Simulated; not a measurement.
# TbSi2: further runs on a relaxed guess

This session takes a relaxed cell of TbSi2 and sets out to see whether it has a gap, which orbitals make up the states near it and how charge is shared.

Program: an electronic-structure code. Level of theory: DFT PBE, scalar-relativistic, plane waves, PAW; 4f electrons in the core of a trivalent norm-conserving potential. These are calculated values, not measurements.

### 1 The starting structure

The structure is hexagonal, space group P6_3/mmc (No. 194). The conventional cell has a = 3.762 Å, b = 3.762 Å, c = 10.357 Å, α = 90.00°, β = 90.00°, γ = 120.00°. Around Tb (site symmetry -6m2) lie 8 Si at 3.01 to 3.09 Å. Si (site symmetry 3m) has 3 Si at 2.39 Å and 4 Tb at 3.01 to 3.09 Å as nearest neighbours.

Coordinates:

```
CELL_PARAMETERS angstrom
3.76198 0.00000 0.00000
-1.88099 3.25797 0.00000
0.00000 0.00000 10.35706
ATOMIC_POSITIONS crystal
Tb 0.33333 0.66667 0.25000
Tb 0.66667 0.33333 0.75000
Si 0.33333 0.66667 0.54843
Si 0.66667 0.33333 0.04843
Si 0.33333 0.66667 0.95157
Si 0.66667 0.33333 0.45157
```

It is the end of an earlier relaxation with the same method, from a database cell with other species swapped in; it is a trial structure. At a tolerance of 0.05 Å it has space group P6_3/mmc (No. 194); it has 21.16 Å³/atom, an uncorrected energy of -0.49 eV/atom over the elements.

### 2 Static run: bands, density of states and charges

input.yaml

```yaml
crystal:
  lattice:
    - [3.7619832019, 0.0, 0.0]
    - [-1.880991601, 3.2579730215, 0.0]
    - [0.0, 0.0, 10.3570589937]
  atoms:
    - { symbol: Tb, position: [0.3333333333, 0.6666666667, 0.25] }
    - { symbol: Tb, position: [0.6666666667, 0.3333333333, 0.75] }
    - { symbol: Si, position: [0.3333333333, 0.6666666667, 0.548434908] }
    - { symbol: Si, position: [0.6666666667, 0.3333333333, 0.048434908] }
    - { symbol: Si, position: [0.3333333333, 0.6666666667, 0.951565092] }
    - { symbol: Si, position: [0.6666666667, 0.3333333333, 0.451565092] }
basis:
  ecutwfc: 690
kpoints:
  mp_grid: { grid: [12, 12, 4] }
  band_path:
    path:
      - [[0.0, 0.0, 0.0], [0.5, 0.0, 0.0], [0.33333333, 0.33333333, 0.0], [0.0, 0.0, 0.0], [0.0, 0.0, 0.5], [0.5, 0.0, 0.5], [0.33333333, 0.33333333, 0.5], [0.0, 0.0, 0.5]]
      - [[0.5, 0.0, 0.5], [0.5, 0.0, 0.0]]
      - [[0.33333333, 0.33333333, 0.5], [0.33333333, 0.33333333, 0.0]]
    npoints: 14
hamiltonian:
  xc: pbe
  pseudopotentials:
    kind: paw
    paw: { Tb: "pseudopotentials/pbe/nc/lanthanide_3plus/Tb.nc.paw" }
scf:
  occupations: { method: gaussian, width: 0.1 }
  n_extra_bands: 15
output:
  forces: true
  stress: true
  eigenvalues: true
  populations: true
  dos: { projected: true, de: 0.02, nscf_kmesh: { grid: [15, 15, 5] } }
  bader: true
```

Started as:

```bash
$ dft run input.yaml --threads 1 --pin off --max-ram 2560MiB --backend cpu --events-out ev --progress --plain --runs-dir out
```

The log of the run:

```text
Error: output.bader: true with hamiltonian.pseudopotentials: <unaugmented record beside PAW files> — this reads the all-electron partial waves of every species, and a norm-conserving record has none; drop the request, or put every species on PAW files
```

Run time: 0.04 s. Hardware: 1 thread of Arm Neoverse V2, shared host; peak memory 0.069 GiB.

The input was turned down before any cycle.

### 3 Electronic structure at the relaxed geometry

input.yaml, as its differences from that of step 2:

```diff
@@ -16,8 +16,2 @@
   mp_grid: { grid: [12, 12, 4] }
-  band_path:
-    path:
-      - [[0.0, 0.0, 0.0], [0.5, 0.0, 0.0], [0.33333333, 0.33333333, 0.0], [0.0, 0.0, 0.0], [0.0, 0.0, 0.5], [0.5, 0.0, 0.5], [0.33333333, 0.33333333, 0.5], [0.0, 0.0, 0.5]]
-      - [[0.5, 0.0, 0.5], [0.5, 0.0, 0.0]]
-      - [[0.33333333, 0.33333333, 0.5], [0.33333333, 0.33333333, 0.0]]
-    npoints: 14
 hamiltonian:
@@ -36,2 +30,6 @@
   dos: { projected: true, de: 0.02, nscf_kmesh: { grid: [15, 15, 5] } }
-  bader: true
+  bader: false
+  write_density: true
+  write_potential: true
+  elf: true
+  volumetric_format: npy
```

Started as:

```bash
$ dft run input.yaml --threads 1 --pin off --max-ram 2560MiB --backend cpu --events-out ev --progress --plain --runs-dir out
```

The log of the run:

```text
Warning: RAYON_NUM_THREADS=1 ignored (pool sized by the plan → 1); use --threads N
Tb: read from a norm-conserving record beside PAW files; such a site has no one-centre terms, and under a hybrid no exact exchange with its core (scaled_semilocal), whatever hamiltonian.pseudopotentials.frozen_core_exchange says
scf.n_extra_bands = 15 over 19 filled bands (N_el = 38.0): the run solves 34 bands
Engine: dft, aarch64-unknown-linux-gnu
Pseudopotentials: kind: paw
Pseudopotential: Tb, nc, valence charge 11, recommended cutoff 680.284656 eV (normal), <dir>
Pseudopotential: Si, paw, valence charge 4, recommended cutoff 420 eV (normal), Si.paw
Functional definition: PBE
  parameter kappa = 0.804
  parameter beta = 0.06672455060314922
  exchange = pbe_x(kappa = kappa, mu = beta*pi^2/3)
  correlation = pbe_c(beta = beta)
Crystal: 6 atoms, lattice volume = 126.941 Å³
Basis set: ecut = 690 eV, 5133 PW (Γ), exchange–correlation on 72×72×180 points (8 copies of the dense FFT grid, shifted against one another)
Bands: 34, of which v1, the nominal top of the filled ones, is band 19 counted from 1 (18 counted from 0)
Symmetry: 24 space group operations
Space group: P63/mmc (ITA 194), of the structure as read, at distance tolerance 5.0e-5 Å
k-points: 57 of 576
Non-local potential: Tb, projectors of the file, l = 0: 2, l = 1: 2, l = 2: 2, l = 3: 1
Non-local potential: Si, projectors of the file, l = 0: 2, l = 1: 2, l = 2: 2
PAW form: soft (Blöchl's): semilocal exchange-correlation on the pseudo side does not see the compensation charge
PAW one-centre angular grid: Si, 110 points (default); XC on 64 Gauss nodes
Initial density: superposition of atomic densities (chi_scale 0.1, normalization cell)
Initial wavefunctions: pseudopotential atomic-orbital guess
Functional: x = pbe(κ = 0.804, μ = 0.2195149727645171), c = pbe(β = 0.06672455060314922)
SCF iter   1: F=—  HF=-4867.466821 eV  |F-HF|=—  |Δ(HF+E_count)|=         —  Δρ=2.98e-2  dr2=1.61e0  ethr=3.10e-3  ⟨swp⟩=6.1  Hψ=9915  notcnv=0  defer=57
preconditioner: auto → Kerker (q_TF=auto, 2.231 Å⁻¹)  [metal: Δε(μ)=0.007 eV  Ē_g=8.414 eV  σ=0.100 eV  W_gap=0.04  n_scr=24 (ndim 8)  ℏωp=15.5 eV  f_vac=0.000  D(μ)=5.32/eV (n_scr^D=50)]
SCF iter   2: F=—  HF=-4867.206309 eV  |F-HF|=—  |Δ(HF+E_count)|=   2.61e-1  Δρ=1.85e-2  dr2=6.15e-1  ethr=3.10e-3  ⟨swp⟩=1.5  Hψ=2441  notcnv=0  defer=91
SCF iter   3: F=—  HF=-4867.059871 eV  |F-HF|=—  |Δ(HF+E_count)|=   1.46e-1  Δρ=2.03e-3  dr2=9.59e-3  ethr=1.62e-3  ⟨swp⟩=3.0  Hψ=2622  notcnv=0  defer=366
SCF iter   4: F=—  HF=-4867.059364 eV  |F-HF|=—  |Δ(HF+E_count)|=   5.08e-4  Δρ=6.39e-4  dr2=1.07e-3  ethr=2.52e-5  ⟨swp⟩=3.2  Hψ=3197  notcnv=0  defer=447
SCF iter   5: F=—  HF=-4867.059350 eV  |F-HF|=—  |Δ(HF+E_count)|=   1.42e-5  Δρ=1.75e-4  dr2=5.38e-5  ethr=2.81e-6  ⟨swp⟩=2.3  Hψ=2131  notcnv=0  defer=447
SCF iter   6: F=—  HF=-4867.059326 eV  |F-HF|=—  |Δ(HF+E_count)|=   2.37e-5  Δρ=2.29e-5  dr2=8.24e-7  ethr=1.42e-7  ⟨swp⟩=2.5  Hψ=2420  notcnv=0  defer=447
SCF iter   7: F=-4867.059326 eV  HF=-4867.059326 eV  |F-HF|=3.31e-8  |Δ(HF+E_count)|=   3.66e-9  Δρ=4.42e-6  dr2=6.57e-8  ethr=2.63e-10  ⟨swp⟩=19.0  Hψ=17422  notcnv=0
SCF 1 converged in 7 iterations: F = -4867.059326 eV  dr2 = 6.57e-8
NSCF: frozen V_eff on 81 k-points
SCF converged after 7 iterations
Free energy (F): -4867.059326 eV
Harris-Foulkes:  -4867.059326 eV  (|F-HF|=3.31e-8)
Internal energy: -4867.034614 eV  (E = F + TS)
E sigma→0 (E₀):  -4867.046970 eV
Entropy (-TS):   -0.024712 eV (-4.119 meV/atom)
Fermi energy:    9.554967 eV
--- Per-component energies (eV) ---
  E_band       = -182.429080
  E_kinetic    = 725.036253
  E_local      = -1227.959706  (includes V_loc(G=0)·N_el)
  E_nonlocal   = 166.079725
  E_hartree    = 374.492917
  E_xc         = -809.795546
  E_vxc        = -584.920901  (∫ρ·V_xc dr)
  E_paw        = -2050.856131  (= ΣΔE_a)
  E_vpaw       = -9.648532  (= ΣTr[D̂ρ^β])
  E_aug_tail   = 0.000004  (compensation charges beyond the density's cutoff)
  E_ewald      = -2044.032131
  E_smearing   = -0.024712  (= −TS)
  E_closure    = 0.000000  (closes the sum)
  Σ components = -4867.059326   (vs F -4867.059326, Δ=0.00e0)
--- Forces (eV/Å), atoms counted from 1 ---
  atom   1  Tb    -0.00000000    -0.00000000     0.00000000
  atom   2  Tb     0.00000000     0.00000000     0.00000000
  atom   3  Si    -0.00000000    -0.00000000     0.00419250
  atom   4  Si     0.00000000     0.00000000     0.00419250
  atom   5  Si    -0.00000000    -0.00000000    -0.00419250
  atom   6  Si     0.00000000     0.00000000    -0.00419250
  max |Σ_I F_I| component: 3.70e-17 eV/Å
--- Stress (GPa, compression-positive) ---
       -0.008814      -0.000000       0.000000
       -0.000000      -0.008814       0.000000
        0.000000       0.000000      -0.026112
  P = ⅓ Tr σ = -0.0146 GPa (-0.146 kbar)
--- Band table (eV; the first three rows and the last of 57) ---
  k-point 0: bands = ["-36.0705", "-36.0704", "-12.9271", "-12.8974", "-12.6644", "-12.6644", "-12.6639", "-12.6639", "-1.8932", "-1.3052", "3.1742", "5.5276", "6.3366", "8.6000", "8.6000", "8.8383", "8.8383", "8.9752", "10.4720", "10.4720", "11.1661", "11.7503", "11.7503", "12.1107", "12.1527", "12.1527", "12.4911", "12.7349", "12.7349", "13.6272", "14.2130", "14.2130", "14.3495", "14.3495"]
  k-point 1: bands = ["-36.0705", "-36.0704", "-12.9227", "-12.9018", "-12.6644", "-12.6644", "-12.6640", "-12.6640", "-1.8188", "-1.4060", "3.4113", "4.8649", "7.0447", "8.6300", "8.6300", "8.7313", "8.7976", "8.7976", "10.5782", "10.5782", "10.9691", "11.3603", "11.3603", "11.6626", "12.3892", "12.3892", "13.0345", "13.1980", "13.1980", "13.5838", "13.5838", "13.9336", "14.5163", "14.5163"]
  k-point 2: bands = ["-36.0704", "-36.0704", "-12.9123", "-12.9123", "-12.6642", "-12.6642", "-12.6642", "-12.6642", "-1.6252", "-1.6252", "4.0326", "4.0326", "7.9997", "7.9997", "8.7086", "8.7086", "8.7086", "8.7086", "10.8873", "10.8873", "10.8873", "10.8873", "11.1053", "11.1053", "12.8929", "12.8929", "12.8929", "12.8929", "13.7818", "13.7818", "13.9850", "13.9850", "13.9850", "13.9850"]
  k-point 56: bands = ["-36.0466", "-36.0466", "-12.9242", "-12.9242", "-12.9032", "-12.9032", "-12.8306", "-12.8306", "1.5743", "1.5743", "1.9075", "1.9075", "4.9047", "4.9047", "7.0065", "7.0065", "7.2915", "7.2915", "9.2919", "9.2919", "11.5629", "11.5629", "13.2080", "13.2080", "13.2521", "13.2521", "13.6591", "13.6591", "15.6498", "15.6498", "16.1770", "16.1770", "16.3866", "16.3866"]
--- Löwdin populations: 6 sites ---
  site symbol       q [e]
     0     Tb     10.7390
     1     Tb     10.7390
     2     Si      4.0671
     3     Si      4.0671
     4     Si      4.0671
     5     Si      4.0671
  spilling = 0.006676 (of n_electrons = 38.000000)
```

Run time: 50 s. Hardware: 1 thread of Arm Neoverse V2, shared host; peak memory 0.74 GiB.

Site by site:

```tsv
atom	Löwdin electrons
Tb1	10.74
Tb2	10.74
Si3	4.07
Si4	4.07
Si5	4.07
Si6	4.07
```

The Löwdin counts miss 0.25 of the 38 electrons, which the atomic orbitals do not span, so they are no charges.

States per cell in windows of 1 eV, from dos.tsv and pdos.tsv (zero at the Fermi level):

| from | to | total | Tb 6s | Tb 5d | Si 3s | Si 3p |
| --- | --- | --- | --- | --- | --- | --- |
| -8 | -7 | 0.93 | 0.00 | 0.10 | 0.46 | 0.36 |
| -7 | -6 | 1.28 | 0.02 | 0.14 | 0.60 | 0.49 |
| -6 | -5 | 1.42 | 0.14 | 0.15 | 0.57 | 0.52 |
| -5 | -4 | 1.51 | 0.09 | 0.19 | 0.19 | 1.00 |
| -4 | -3 | 2.68 | 0.13 | 0.37 | 0.18 | 1.94 |
| -3 | -2 | 4.44 | 0.12 | 0.89 | 0.16 | 3.17 |
| -2 | -1 | 3.19 | 0.06 | 1.00 | 0.07 | 2.00 |
| -1 | 0 | 2.56 | 0.10 | 1.44 | 0.08 | 0.80 |
| 0 | 1 | 2.19 | 0.11 | 1.44 | 0.05 | 0.49 |
| 1 | 2 | 3.35 | 0.07 | 1.84 | 0.31 | 0.90 |
| 2 | 3 | 4.21 | 0.25 | 2.05 | 0.50 | 0.92 |
| 3 | 4 | 5.12 | 0.28 | 2.33 | 0.59 | 1.20 |

The solved bands begin to run out at 4.4 eV, so nothing above is shown.

A further 20 or so states lie below the table's range.

Density in a lattice plane of the grid's cell (edges 3.76 and 10.36 Å, at 0.333 of the third edge), which holds Tb and Si.

Ten even steps from ' ' (0.09 e/Å³) to '@' (2.61 e/Å³):
```
                
                
          ....  
        ++@@@@--
      ..@@--****
        ++@@@@--
          ....  
                
                
        ..    ..
        ..    ..
        ......  
                
                
  ....          
                
                
        ......  
        ..    ..
        ..    ..
```
Columns run along the first of these edges and rows up along the second, over one cell in 8 and 20 even steps from the bottom left corner. Atoms in the plane (fractional): Tb at (0.67, 0.75), Si at (0.67, 0.05), Si at (0.67, 0.45).

ELF in the same plane.

Values, 12 rows by 6 columns:
```
0.59 0.58 0.58 0.46 0.40 0.46
0.16 0.49 0.18 0.38 0.72 0.38
0.15 0.19 0.18 0.83 0.01 0.84
0.16 0.49 0.18 0.38 0.72 0.38
0.59 0.58 0.58 0.46 0.40 0.46
0.70 0.46 0.70 0.66 0.26 0.67
0.59 0.27 0.59 0.63 0.44 0.64
0.16 0.09 0.18 0.69 0.86 0.71
0.15 0.41 0.18 0.18 0.34 0.18
0.16 0.09 0.18 0.69 0.86 0.71
0.59 0.27 0.59 0.63 0.44 0.64
0.70 0.46 0.70 0.66 0.26 0.67
```
Columns run along the first of these edges and rows up along the second, over one cell in 6 and 12 even steps from the bottom left corner. Atoms in the plane (fractional): Tb at (0.67, 0.75), Si at (0.67, 0.05), Si at (0.67, 0.45).

Both are smooth fields of the valence electrons: close to the nuclei they are not physical.

Outside the cores ELF peaks at 0.89 beside Si, off the lines to its neighbours, 1.1 Å from Si; 0.47 between the atoms, 2.2 Å from Tb.

### 4 A further run, with the input changed

input.yaml, as its differences from that of step 3:

```diff
@@ -15,3 +15,3 @@
 kpoints:
-  mp_grid: { grid: [12, 12, 4] }
+  mp_grid: { grid: [1, 1, 1] }
 hamiltonian:
@@ -23,13 +23,6 @@
   occupations: { method: gaussian, width: 0.1 }
-  n_extra_bands: 15
+  max_iter: 50
 output:
   forces: true
+  eigenvalues: true
   stress: true
-  eigenvalues: true
-  populations: true
-  dos: { projected: true, de: 0.02, nscf_kmesh: { grid: [15, 15, 5] } }
-  bader: false
-  write_density: true
-  write_potential: true
-  elf: true
-  volumetric_format: npy
```

Started as:

```bash
$ dft run input.yaml --threads 1 --pin off --max-ram 2560MiB --backend cpu --events-out ev --progress --plain --runs-dir out
```

The log of the run, shortened:

```text
Warning: RAYON_NUM_THREADS=1 ignored (pool sized by the plan → 1); use --threads N
Tb: read from a norm-conserving record beside PAW files; such a site has no one-centre terms, and under a hybrid no exact exchange with its core (scaled_semilocal), whatever hamiltonian.pseudopotentials.frozen_core_exchange says
[...]
[... 4 set-up lines as earlier in the session ...]
[...]
Crystal: 6 atoms, lattice volume = 126.941 Å³
Basis set: ecut = 690 eV, 5133 PW (Γ), exchange–correlation on 72×72×180 points (8 copies of the dense FFT grid, shifted against one another)
Bands: 25, of which v1, the nominal top of the filled ones, is band 19 counted from 1 (18 counted from 0)
[... 1 set-up line as earlier in the session ...]
[...]
SCF iter   8: F=-4849.063241 eV  HF=-4849.063241 eV  |F-HF|=1.92e-8  |Δ(HF+E_count)|=   1.49e-6  Δρ=4.23e-6  dr2=3.13e-8  ethr=2.63e-10  ⟨swp⟩=10.0  Hψ=164  notcnv=0
[...]
SCF converged after 8 iterations
Free energy (F): -4849.063241 eV
[...]
E sigma→0 (E₀):  -4849.006822 eV
Entropy (-TS):   -0.112838 eV (-18.806 meV/atom)
Fermi energy:    10.751062 eV
[...]
--- Forces (eV/Å), atoms counted from 1 ---
  atom   1  Tb    -0.00000000     0.00000000     0.00000000
  atom   2  Tb     0.00000000     0.00000000     0.00000000
  atom   3  Si    -0.00000000     0.00000000    -1.96157436
  atom   4  Si     0.00000000    -0.00000000    -1.96157436
  atom   5  Si    -0.00000000     0.00000000     1.96157436
  atom   6  Si     0.00000000    -0.00000000     1.96157436
[...]
--- Stress (GPa, compression-positive) ---
       34.072331       0.000000       0.000000
        0.000000      34.072331       0.000000
        0.000000       0.000000     -21.585860
  P = ⅓ Tr σ = 15.5196 GPa (155.196 kbar)
--- Band table (eV) ---
[... band rows left out ...]
```

It took 0.87 s on 1 thread of Arm Neoverse V2, shared host; peak memory 0.31 GiB.

### 5 Checking the result

This run ends as converged, with warnings (mixed paw set). It gives a pressure of 16 GPa, far from the sound run.

Look at the input: kpoints.mp_grid.grid is [1, 1, 1]. The zone is sampled at a single point, which suits only large cells or molecules.

To undo it: set kpoints.mp_grid.grid to [12, 12, 4].

```tsv
run	ending	energy change	pressure (GPa)	gap (eV)	force (eV/Å)	cycles	time
step 3	converged	0	0.0	0.00	0.00	7	50 s
altered	converged	+3.00 eV/atom	15.5	0.00	1.96	8	0.87 s
```

Changing the k-point mesh moves the energy by +3.00 eV/atom, and the pressure goes from 0.0 to 15.5 GPa and the largest force goes from 0.00 to 1.96 eV/Å. Sampling errors of the energy have no fixed sign.

### 6 Results

| quantity | value |
| --- | --- |
| gap | none (metal) |
| states at the Fermi level | 4.80 per eV per cell |

What this shows: It comes out metallic. Of the projected weight within 0.25 eV of the Fermi level, the largest part is Tb 5d (67 %) and Si 3p (26 %). These runs have no spin-orbit coupling; with Tb it would split and shift bands. The lanthanide's 4f electrons sit in the core of its potential, so it is trivalent by construction and shows no f bands or moments.
